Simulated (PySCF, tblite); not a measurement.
**C₄H₆Br₂OSi: geometry, infrared bands and NMR shifts**

Aim: predict the infrared bands and NMR shifts of C₄H₆Br₂OSi (`CO[Si@@H](Br)C#CCBr`).

Programs: tblite 0.8.0 and PySCF 2.14.0, with density-fitted response routines of our own. Each step states its level of theory. These are calculated values for one molecule in the gas phase, unless marked as measured. Atoms count from 0, in the outputs and in this text.

### 1 The starting structure

14 atoms, charge 0, multiplicity 1; geometry from: force field or distance geometry start.

Bonds of the start (Å): C0–O1 1.38, O1–Si2 1.70, Si2–Br3 2.25, Si2–C4 1.83, C4–C5 1.21, C5–C6 1.47, C6–Br7 1.95, C0–H8 1.11, C0–H9 1.12, C0–H10 1.11, Si2–H11 1.46, C6–H12 1.09, C6–H13 1.10.

### 2 Optimising the geometry with GFN2-xTB

What the job is given:

```
{"job": {"kind": "relax", "xc": "GFN2-xTB", "basis": "xTB"}, "charge": 0, "multiplicity": 1}
C      2.893100     0.779400    -0.035700
O      1.921000     0.062900     0.621900
Si     0.915900    -0.884200    -0.366000
Br     1.239400    -3.036300     0.224500
C     -0.854100    -0.493800    -0.115300
C     -2.024500    -0.228400     0.033100
C     -3.441100     0.112400     0.246000
Br    -3.673700     2.044900     0.143200
H      2.558700     1.154300    -1.022400
H      3.204000     1.669000     0.565700
H      3.825300     0.190500    -0.188400
H      1.198700    -0.766100    -1.797800
H     -4.086500    -0.379800    -0.478100
H     -3.677200    -0.225000     1.267200
```

Command:

```bash
$ OMP_NUM_THREADS=1 python probes_run.py task.json out
```

One launch serves the whole session: the jobs run in the order shown.

Log:

```text
step      E/eV     max force
  0    -696.56561    2.358
  1    -696.70983    1.141
  2    -696.74196    1.533
  3    -696.76038    1.583
  4    -696.78489    0.355
  5    -696.79525    0.321
  6    -696.80571    0.513
  7    -696.81736    0.504
  8    -696.82903    0.385
  9    -696.83815    0.252
 10    -696.84485    0.267
 11    -696.85070    0.284
 12    -696.85752    0.252
 13    -696.86480    0.206
 14    -696.87068    0.173
 15    -696.87501    0.176
 16    -696.87899    0.176
 17    -696.88283    0.137
 18    -696.88567    0.102
 19    -696.88752    0.105
 20    -696.88892    0.100
 21    -696.89013    0.082
 22    -696.89107    0.066
 23    -696.89174    0.068
 24    -696.89231    0.060
 25    -696.89288    0.069
 26    -696.89342    0.069
 27    -696.89391    0.063
 28    -696.89439    0.061
 29    -696.89490    0.058
 30    -696.89538    0.068
 31    -696.89575    0.055
 32    -696.89603    0.049
 33    -696.89628    0.051
 34    -696.89658    0.045
 35    -696.89693    0.051
 36    -696.89731    0.051
 37    -696.89763    0.048
 38    -696.89790    0.049
 39    -696.89816    0.055
 40    -696.89850    0.059
 41    -696.89894    0.059
 42    -696.89946    0.056
 43    -696.89990    0.044
 44    -696.90018    0.041
 45    -696.90037    0.029
 46    -696.90054    0.030
 47    -696.90071    0.036
 48    -696.90092    0.041
 49    -696.90117    0.045
 50    -696.90148    0.048
 51    -696.90185    0.052
 52    -696.90223    0.054
 53    -696.90254    0.049
 54    -696.90277    0.048
 55    -696.90296    0.042
 56    -696.90314    0.041
 57    -696.90332    0.049
 58    -696.90348    0.043
 59    -696.90364    0.049
 60    -696.90385    0.053
 61    -696.90430    0.079
 62    -696.90534    0.160
 63    -696.90688    0.251
 64    -696.90897    0.264
 65    -696.91351    0.150
 66    -696.91559    0.185
 67    -696.91548    0.237
 68    -696.91896    0.172
 69    -696.92115    0.140
 70    -696.92819    0.114
 71    -696.93015    0.148
 72    -696.93346    0.174
 73    -696.93683    0.125
 74    -696.93799    0.131
 75    -696.93912    0.078
 76    -696.93979    0.067
 77    -696.94098    0.075
 78    -696.94184    0.063
 79    -696.94283    0.070
 80    -696.94363    0.073
 81    -696.94453    0.084
 82    -696.94540    0.087
 83    -696.94622    0.066
 84    -696.94686    0.051
 85    -696.94743    0.059
 86    -696.94804    0.072
 87    -696.94873    0.065
 88    -696.94933    0.044
 89    -696.94978    0.050
 90    -696.95021    0.056
 91    -696.95081    0.070
 92    -696.95168    0.089
 93    -696.95277    0.083
 94    -696.95376    0.065
 95    -696.95445    0.062
 96    -696.95477    0.059
 97    -696.95522    0.054
 98    -696.95596    0.063
 99    -696.95708    0.076
100    -696.95843    0.110
101    -696.95961    0.095
102    -696.96056    0.089
103    -696.96152    0.120
104    -696.96252    0.123
105    -696.96372    0.117
106    -696.96506    0.100
107    -696.96585    0.089
108    -696.96653    0.068
109    -696.96731    0.076
110    -696.96817    0.060
111    -696.96886    0.080
112    -696.96949    0.057
113    -696.97000    0.059
114    -696.97038    0.058
115    -696.97088    0.048
116    -696.97120    0.044
117    -696.97137    0.029
118    -696.97142    0.023
119    -696.97145    0.015
120    -696.97147    0.013
121    -696.97148    0.012
122    -696.97151    0.011
123    -696.97154    0.014
124    -696.97159    0.019
125    -696.97166    0.023
126    -696.97174    0.032
127    -696.97185    0.040
128    -696.97206    0.045
129    -696.97252    0.076
130    -696.97316    0.142
131    -696.97445    0.131
132    -696.96626    0.574
133    -696.97552    0.200
134    -696.97684    0.105
135    -696.97799    0.050
136    -696.97865    0.095
137    -696.97915    0.121
138    -696.98053    0.110
139    -696.98116    0.035
140    -696.98171    0.077
141    -696.98218    0.071
142    -696.98302    0.054
143    -696.98148    0.283
144    -696.98379    0.102
145    -696.98423    0.033
146    -696.98486    0.095
147    -696.98528    0.053
148    -696.98574    0.066
149    -696.98598    0.024
150    -696.98615    0.041
151    -696.98629    0.025
152    -696.98642    0.019
153    -696.98645    0.026
154    -696.98648    0.016
155    -696.98651    0.016
156    -696.98653    0.011
157    -696.98654    0.007
```

Hardware: 1 thread of Arm Neoverse N1, shared host.

Relaxation path: (not every step is listed)

| step | energy from step 0 (eV) | largest force (eV/Å) |
| --- | --- | --- |
| 0 | 0.0000 | 2.3583 |
| 1 | -0.1442 | 1.1415 |
| 2 | -0.1763 | 1.5332 |
| 3 | -0.1948 | 1.5830 |
| 4 | -0.2193 | 0.3553 |
| 5 | -0.2296 | 0.3206 |
| 6 | -0.2401 | 0.5129 |
| 7 | -0.2518 | 0.5045 |
| 8 | -0.2634 | 0.3847 |
| 22 | -0.3255 | 0.0657 |
| 36 | -0.3317 | 0.0508 |
| 50 | -0.3359 | 0.0479 |
| 64 | -0.3434 | 0.2642 |
| 78 | -0.3762 | 0.0633 |
| 92 | -0.3861 | 0.0887 |
| 106 | -0.3995 | 0.1003 |
| 120 | -0.4059 | 0.0130 |
| 134 | -0.4112 | 0.1052 |
| 148 | -0.4201 | 0.0660 |
| 152 | -0.4208 | 0.0190 |
| 153 | -0.4208 | 0.0257 |
| 154 | -0.4209 | 0.0163 |
| 155 | -0.4209 | 0.0155 |
| 156 | -0.4209 | 0.0114 |
| 157 | -0.4209 | 0.0070 |

Close pairs (by a distance rule), those that changed most:

| bond | before (Å) | after (Å) | change (Å) |
| --- | --- | --- | --- |
| O1–Si2 | 1.698 | 1.609 | -0.089 |
| Si2–Br3 | 2.255 | 2.202 | -0.053 |
| C5–C6 | 1.472 | 1.434 | -0.038 |
| C6–Br7 | 1.949 | 1.981 | +0.032 |
| C0–H9 | 1.118 | 1.092 | -0.026 |
| C0–H10 | 1.113 | 1.090 | -0.023 |
| Si2–C4 | 1.830 | 1.849 | +0.019 |
| C0–O1 | 1.375 | 1.393 | +0.018 |

The end geometry stands in the next job.

### 3 Harmonic vibrations with GFN2-xTB

What the job is given:

```
{"job": {"kind": "ir", "xc": "GFN2-xTB", "basis": "xTB"}, "charge": 0, "multiplicity": 1}
C      2.512264     0.894498     0.027125
O      2.167614    -0.454905     0.056346
Si     0.990730    -1.234691    -0.715123
Br     1.220175    -3.260721     0.115379
C     -0.690989    -0.612742    -0.265080
C     -1.784920    -0.239671     0.076681
C     -3.072437     0.270832     0.449856
Br    -3.207151     2.198653     0.012975
H      2.838689     1.187979    -0.973115
H      1.662895     1.516974     0.317280
H      3.329779     1.044340     0.732067
H      1.144160    -1.278805    -2.159960
H     -3.873417    -0.223020    -0.101279
H     -3.238069     0.190806     1.524782
```

Log:

```text
mode    cm-1     km/mol
  1      11.2      9.20
  2      30.9      7.50
  3      65.0      1.59
  4      75.7      1.57
  5      91.8      0.14
  6     117.3      0.52
  7     125.2      3.29
  8     220.3     17.58
  9     253.2     32.83
 10     267.5     20.43
 11     321.7     17.98
 12     366.9     14.29
 13     444.6     24.21
 14     574.8     19.90
 15     580.6     25.25
 16     671.5    449.68
 17     686.8    123.86
 18     795.4    145.76
 19     848.2      0.27
 20    1100.6      1.69
 21    1101.4     27.61
 22    1138.4      3.37
 23    1142.4     19.67
 24    1179.7    207.99
 25    1191.5     60.14
 26    1387.8      3.95
 27    1424.5      0.22
 28    1481.4      4.67
 29    1483.9      2.78
 30    2314.9    135.37
 31    2331.5    193.28
 32    2964.4     30.11
 33    2975.0     27.26
 34    2976.1      0.18
 35    2977.5      2.54
 36    3009.7     16.73
```

Which atoms move in the most intense modes:

| cm⁻¹ | km/mol | atoms |
| --- | --- | --- |
| 253 | 32.8 | C4 48 %, Br3 14 % |
| 672 | 449.7 | H11 80 %, Si2 16 % |
| 687 | 123.9 | H11 88 % |
| 795 | 145.8 | Si2 41 %, O1 27 %, C0 22 % |
| 1180 | 208.0 | O1 55 %, C0 28 % |
| 1192 | 60.1 | H13 39 %, H12 38 %, C6 20 % |
| 2315 | 135.4 | C5 51 %, C4 46 % |
| 2332 | 193.3 | H11 95 % |

### 4 Shielding tensors: PBE0/pcSseg-1

Same as in step 3 but for these lines:

```diff
@@ -1,2 +1,2 @@
-{"job": {"kind": "ir", "xc": "GFN2-xTB", "basis": "xTB"}, "charge": 0, "multiplicity": 1}
+{"job": {"kind": "nmr", "xc": "PBE0", "basis": "pcSseg-1"}, "charge": 0, "multiplicity": 1}
 C      2.512264     0.894498     0.027125
```

Level: GIAO PBE0/pcSseg-1 NMR shielding, non-relativistic, gas phase.

Log:

```text
coarse grid: 61808 points
cycle   1  E = -5667.3959560244  dE = -1.392e+00  |g| = 1.184e+00  |ddm| = 3.999e+00
cycle   2  E = -5667.2657100949  dE =  1.302e-01  |g| = 1.189e+00  |ddm| = 1.622e+00
cycle   3  E = -5667.4783764454  dE = -2.127e-01  |g| = 4.239e-01  |ddm| = 1.255e+00
cycle   4  E = -5667.5089646260  dE = -3.059e-02  |g| = 1.279e-01  |ddm| = 3.494e-01
cycle   5  E = -5667.5118517954  dE = -2.887e-03  |g| = 6.481e-02  |ddm| = 1.349e-01
cycle   6  E = -5667.5128210233  dE = -9.692e-04  |g| = 1.119e-02  |ddm| = 5.074e-02
cycle   7  E = -5667.5128495642  dE = -2.854e-05  |g| = 2.112e-03  |ddm| = 1.413e-02
cycle   8  E = -5667.5128505091  dE = -9.449e-07  |g| = 4.037e-04  |ddm| = 2.545e-03
final grid: 126352 points
cycle   9  E = -5667.5128463964  dE = -8.020e-09  |g| = 4.730e-04  |ddm| = 1.701e-03
cycle  10  E = -5667.5128463099  dE =  8.653e-08  |g| = 7.504e-04  |ddm| = 1.020e-03
cycle  11  E = -5667.5128464276  dE = -1.177e-07  |g| = 2.020e-04  |ddm| = 6.706e-04
cycle  12  E = -5667.5128464366  dE = -8.957e-09  |g| = 2.447e-05  |ddm| = 1.500e-04
cycle  13  E = -5667.5128464367  dE = -1.110e-10  |g| = 3.832e-06  |ddm| = 2.191e-05
converged SCF energy = -5667.5128464367

GIAO shielding tensors (ppm)
atom      isotropic    diamagn.    paramagn.     s11        s22        s33       span
  0 C      134.594     244.341    -109.748    108.287    109.937    185.558     77.271
  1 O      303.690     394.768     -91.077    269.020    311.364    330.687     61.667
  2 Si     379.303     879.437    -500.134    327.241    379.995    430.673    103.432
  3 Br    2531.325    3125.178    -593.853   2157.330   2564.731   2871.913    714.583
  4 C       90.031     260.666    -170.635     11.414     16.136    242.545    231.132
  5 C       76.639     270.043    -193.404    -28.006     -9.446    267.369    295.375
  6 C      156.165     247.983     -91.818    134.772    155.267    178.456     43.684
  7 Br    2070.372    3123.134   -1052.763   1338.992   1818.895   3053.228   1714.236
  8 H       27.914      28.240      -0.326     23.858     25.204     34.681     10.823
  9 H       27.731      30.977      -3.245     22.625     27.089     33.480     10.854
 10 H       27.630      27.492       0.138     23.094     25.320     34.477     11.383
 11 H       26.263      28.290      -2.027     22.592     24.188     32.009      9.417
 12 H       27.555      26.624       0.932     20.460     27.254     34.953     14.493
 13 H       27.526      27.966      -0.441     20.473     27.234     34.871     14.398
```

It took 90 s on 1 thread of Arm Neoverse N1, shared host; peak memory 0.97 GiB.

Shifts follow as δ = σ(reference) − σ, with reference shieldings (ppm) from runs at the same level and on the same kind of geometry: ¹H TMS 31.72, ¹³C TMS 186.9, ²⁹Si TMS 349.2, ¹⁷O H2O 336.1, ⁷⁹Br HBr 2622. The references are single molecules in the gas phase, so shifts against H2O, NH3, PH3, H3PO4 or CFCl3 are not on the usual liquid scales and can be off by tens of ppm. Atoms listed in one row are averaged.

| atoms | environment | σ (ppm) | δ (ppm) | δ scaled to CDCl3 |
| --- | --- | --- | --- | --- |
| C5 | alkyne carbon | 76.6 | 110.3 | 105.7 |
| C4 | alkyne carbon | 90.0 | 96.9 | 92.7 |
| C0 | methyl carbon bonded to O | 134.6 | 52.3 | 49.2 |
| C6 | propargylic sp3 CH2 bonded to Br | 156.2 | 30.8 | 13.3 |
| H11 | hydrogen on a silicon bonded to C, Br, O | 26.26 | 5.45 | – |
| H13 | hydrogen on a propargylic sp3 CH2 bonded to Br | 27.53 | 4.19 | 4.06 |
| H12 | hydrogen on a propargylic sp3 CH2 bonded to Br | 27.56 | 4.16 | 4.03 |
| H8, H9, H10 | hydrogen on a methyl carbon bonded to O | 27.76 | 3.96 | 3.84 |
| O1 | oxygen bonded to C, Si | 303.7 | 32.4 | – |
| Si2 | silicon bonded to C, Br, O, H | 379.3 | -30.1 | – |
| Br7 | bromine bonded to C | 2070 | 552 | – |
| Br3 | bromine bonded to Si | 2531 | 91 | – |

The scaled column applies a straight-line fit of computed shieldings to shifts measured in CDCl3, with any fitted terms for Cl, Br or S neighbours (root-mean-square error 0.16 ppm for H, 1.9 ppm for C).

The run also stored atomic charges by several schemes (e):

| atoms | Mulliken | IAO | Hirshfeld | ESP fit |
| --- | --- | --- | --- | --- |
| C0 | -0.01 | -0.20 | -0.03 | -0.08 |
| O1 | -0.61 | -0.63 | -0.22 | -0.20 |
| Si2 | 0.99 | 1.11 | 0.41 | 0.11 |
| Br3 | -0.35 | -0.25 | -0.11 | -0.11 |
| C4 | -0.40 | -0.37 | -0.17 | -0.18 |
| C5 | 0.09 | 0.01 | -0.03 | 0.24 |
| C6 | -0.21 | -0.30 | -0.03 | -0.74 |
| Br7 | -0.15 | -0.05 | -0.05 | -0.02 |

Mayer bond orders: C0–O1 0.88, O1–Si2 1.05, Si2–Br3 0.96, Si2–C4 0.94, C4–C5 2.47, C5–C6 1.06, C6–Br7 1.05.

### 5 Summary of results

| quantity | value |
| --- | --- |
| strongest single infrared mode (GFN2-xTB) | 672 cm⁻¹, 450 km/mol |
| zero-point energy (GFN2-xTB) | 55.4 kcal/mol |
| ¹³C shifts against TMS (PBE0/pcSseg-1) | 110.3, 96.9, 52.3, 30.8 ppm |
| ¹H shifts against TMS (PBE0/pcSseg-1, means over atoms taken as alike) | 5.45, 4.19, 4.16, 3.96 ppm |
| ¹⁷O shifts against H2O (PBE0/pcSseg-1) | 32.4 ppm |
| ²⁹Si shifts against TMS (PBE0/pcSseg-1) | -30.1 ppm |
| ⁷⁹Br shifts against HBr (PBE0/pcSseg-1) | 552, 91 ppm |

In words: Relaxing lowered the energy by 0.421 eV in 157 steps; the close pair that moved most is O1–Si2, from 1.698 to 1.609 Å. No mode is imaginary among the 36: a minimum at this level. The strongest single mode, at 672 cm⁻¹, moves mainly H11. GFN2-xTB is a fitted tight-binding method: band positions and strengths are rough. Its intensities can rank the bands wrongly. C6 stands next to heavy halogen, whose spin-orbit shielding this run leaves out, so the computed shift lies too far downfield, most of all for carbon beside Br or I. At PBE0/pcSseg-1: The largest span, 1714 ppm, is at Br7, where the paramagnetic term is -1053 ppm. Spin-orbit coupling is left out, which matters for shieldings and couplings at and beside the heavy atoms.
